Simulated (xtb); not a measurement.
# GFN1-xTB run of CH7BrOSi2 (SMILES O[SiH2]C([SiH3])Br)

What is the vertical ionisation energy of CH7BrOSi2 at GFN1-xTB? 

Program for the calculation: xtb 6.7.1.

17 further runs of the same task are left out: 17 set aside as unsound or not needed.

## (1) The structure to begin with

CH7BrOSi2 has 12 atoms, charge 0, and is taken as a singlet. SMILES: `O[SiH2]C([SiH3])Br`. The coordinates come from a GFN2-xTB relaxation. This is one conformer, not always the lowest.

Bond lengths: O1–Si2 1.618 Å, Si2–C3 1.910 Å, C3–Si4 1.902 Å, C3–Br5 1.982 Å, O1–H6 0.955 Å, Si2–H7 1.461 Å, Si2–H8 1.453 Å, C3–H9 1.090 Å, Si4–H10 1.463 Å, Si4–H11 1.463 Å, Si4–H12 1.461 Å. Some angles: O1–Si2–C3 110.6°, Si2–C3–Si4 118.4°, Si2–C3–Br5 106.8°, Si4–C3–Br5 106.0°, O1–Si2–H7 111.5°, O1–Si2–H8 102.9°, C3–Si2–H7 106.9°, C3–Si2–H8 109.3°, Si2–O1–H6 122.3°, Si2–C3–H9 110.3°.

## (2) Energy and forces at GFN1-xTB

Input file xcontrol:

```
$chrg 0
$spin 0
$end
```

Input file coord:

```
$coord angs
    -2.6436300     0.0368100     0.5280200  O
    -1.3407600    -0.4444800    -0.3020700  Si
     0.2576200     0.1935300     0.5259100  C
     1.9224200    -0.1843500    -0.3126000  Si
     0.1180300     2.1690100     0.5944300  Br
    -2.7881700     0.9504200     0.7668500  H
    -1.3511200     0.0803600    -1.6657600  H
    -1.3975400    -1.8920300    -0.1852800  H
     0.2849300    -0.1029000     1.5742500  H
     2.9730600     0.4881600     0.4510900  H
     2.0991100    -1.6361100    -0.3003200  H
     1.8660500     0.3415800    -1.6745200  H
$end
```

Command:

```bash
xtb coord --grad --json --input xcontrol --gfn1 > run.log 2> xtb.err
```

Standard output, cut to the lines that bear on the results:

```text
* xtb version 6.7.1
[...]
[WARNING] Please study the warnings concerning your input carefully
-1- prog_main_parseArguments: The use of '--gfn1' is discouraged, please use '--gfn 1' next time
########################################################################
[...]
          :  # basis functions                  52          :
[...]
          :  # electrons                        32          :
[...]
          :  Hamiltonian                  GFN1-xTB          :
[...]
          :  net charge                          0          :
          :  unpaired electrons                  0          :
[...]
   *** convergence criteria satisfied after 11 iterations ***
[...]
         ::                     SUMMARY                     ::
         :::::::::::::::::::::::::::::::::::::::::::::::::::::
         :: total energy             -18.263372568713 Eh    ::
         :: gradient norm              0.030524477027 Eh/a0 ::
         :: HOMO-LUMO gap              4.366721989792 eV    ::
         ::.................................................::
         :: SCC energy               -18.385437153219 Eh    ::
         :: -> electrostatic           0.038870950969 Eh    ::
         :: repulsion energy           0.127384709327 Eh    ::
         :: dispersion energy         -0.005319973563 Eh    ::
         :: halogen bond corr.        -0.000000151258 Eh    ::
         :: add. restraining           0.000000000000 Eh    ::
         :: total charge              -0.000000000000 e     ::
         :::::::::::::::::::::::::::::::::::::::::::::::::::::
[...]
        16        2.0000           -0.4076646             -11.0931 (HOMO)
        17                         -0.2471905              -6.7264 (LUMO)
[...]
     #   Z sym  total        # sym  WBO       # sym  WBO       # sym  WBO
 ---------------------------------------------------------------------------
     1   8 O    2.261 --     2 Si   1.400     6 H    0.824
     2  14 Si   4.505 --     1 O    1.400     3 C    0.947     7 H    0.931
                             8 H    0.930     5 Br   0.126
     3   6 C    3.843 --     4 Si   1.028     2 Si   0.947     9 H    0.909
                             5 Br   0.860
     4  14 Si   4.149 --     3 C    1.028    10 H    0.935    12 H    0.934
                            11 H    0.929     5 Br   0.171
     5  35 Br   1.187 --     3 C    0.860     4 Si   0.171     2 Si   0.126
     6   1 H    0.871 --     1 O    0.824
     7   1 H    0.990 --     2 Si   0.931
     8   1 H    0.992 --     2 Si   0.930
     9   1 H    1.006 --     3 C    0.909
    10   1 H    0.990 --     4 Si   0.935
[...]
          | TOTAL ENERGY              -18.263372568713 Eh   |
          | GRADIENT NORM               0.030524477027 Eh/α |
          | HOMO-LUMO GAP               4.366721989792 eV   |
           -------------------------------------------------
[...]
```

Standard error:

```text
normal termination of xtb
```

Wall time 0.033 s (1 thread of Intel Xeon 6975P-C (Granite Rapids), shared host).

## (3) The doublet cation

Input file .CHRG:

```
1
```

Input file .UHF:

```
1
```

Input file start.xyz:

```xyz
12

O     -2.64363000     0.03681000     0.52802000
Si    -1.34076000    -0.44448000    -0.30207000
C      0.25762000     0.19353000     0.52591000
Si     1.92242000    -0.18435000    -0.31260000
Br     0.11803000     2.16901000     0.59443000
H     -2.78817000     0.95042000     0.76685000
H     -1.35112000     0.08036000    -1.66576000
H     -1.39754000    -1.89203000    -0.18528000
H      0.28493000    -0.10290000     1.57425000
H      2.97306000     0.48816000     0.45109000
H      2.09911000    -1.63611000    -0.30032000
H      1.86605000     0.34158000    -1.67452000
```

Command:

```bash
xtb start.xyz --grad --json --gfn 1 > xtb.out
```

Standard output, cut to the lines that bear on the results:

```text
* xtb version 6.7.1
[...]
          :  # basis functions                  52          :
[...]
          :  # electrons                        31          :
[...]
          :  Hamiltonian                  GFN1-xTB          :
[...]
          :  net charge                          1          :
          :  unpaired electrons                  1          :
[...]
   *** convergence criteria satisfied after 14 iterations ***
[...]
         ::                     SUMMARY                     ::
         :::::::::::::::::::::::::::::::::::::::::::::::::::::
         :: total energy             -17.749637713388 Eh    ::
         :: gradient norm              0.061992696381 Eh/a0 ::
         :: HOMO-LUMO gap              3.987422560811 eV    ::
         ::.................................................::
         :: SCC energy               -17.871702297895 Eh    ::
         :: -> electrostatic           0.116565222042 Eh    ::
         :: repulsion energy           0.127384709327 Eh    ::
         :: dispersion energy         -0.005319973563 Eh    ::
         :: halogen bond corr.        -0.000000151258 Eh    ::
         :: add. restraining           0.000000000000 Eh    ::
         :: total charge               1.000000000000 e     ::
         :::::::::::::::::::::::::::::::::::::::::::::::::::::
[...]
        16        1.0058           -0.6180843             -16.8189 (HOMO)
        17                         -0.4715493             -12.8315 (LUMO)
[...]
          | TOTAL ENERGY              -17.749637713388 Eh   |
          | GRADIENT NORM               0.061992696381 Eh/α |
          | HOMO-LUMO GAP               3.987422560811 eV   |
           -------------------------------------------------
[...]
```

Standard error:

```text
normal termination of xtb
```

It took 0.038 s on 1 thread of Intel Xeon 6975P-C (Granite Rapids), shared host.

## (4) Summary of results

Level: GFN1-xTB.

```
                                          quantity          value
                   singlet CH7BrOSi2: total energy   -18.26337 Eh
                  singlet CH7BrOSi2: dipole moment         0.87 D
                    singlet CH7BrOSi2: HOMO energy      -11.09 eV
                    singlet CH7BrOSi2: LUMO energy       -6.73 eV
                  singlet CH7BrOSi2: HOMO–LUMO gap        4.37 eV
              singlet CH7BrOSi2: dispersion energy  -13.97 kJ/mol
       singlet CH7BrOSi2: largest force on an atom     0.847 eV/Å
                      doublet cation: total energy   -17.74964 Eh
       doublet cation: HOMO energy (partly filled)      -16.82 eV
                       doublet cation: LUMO energy      -12.83 eV
                 doublet cation: dispersion energy  -13.97 kJ/mol
          doublet cation: largest force on an atom     1.760 eV/Å
vertical ionisation energy (to the doublet cation)      13.979 eV
```

The vertical ionisation energy comes to 13.98 eV (1349 kJ/mol). The largest force (singlet CH7BrOSi2) is 0.85 eV/Å: the shape isn't a stationary point for this species at this level. xTB total energies overstate such differences by several eV unless an empirical shift is taken off; none is applied here. Mulliken charges (singlet CH7BrOSi2) run from -0.50 on O1 to +0.37 on H6. Mulliken charges (doublet cation) run from -0.46 on O1 to +0.50 on Si2.
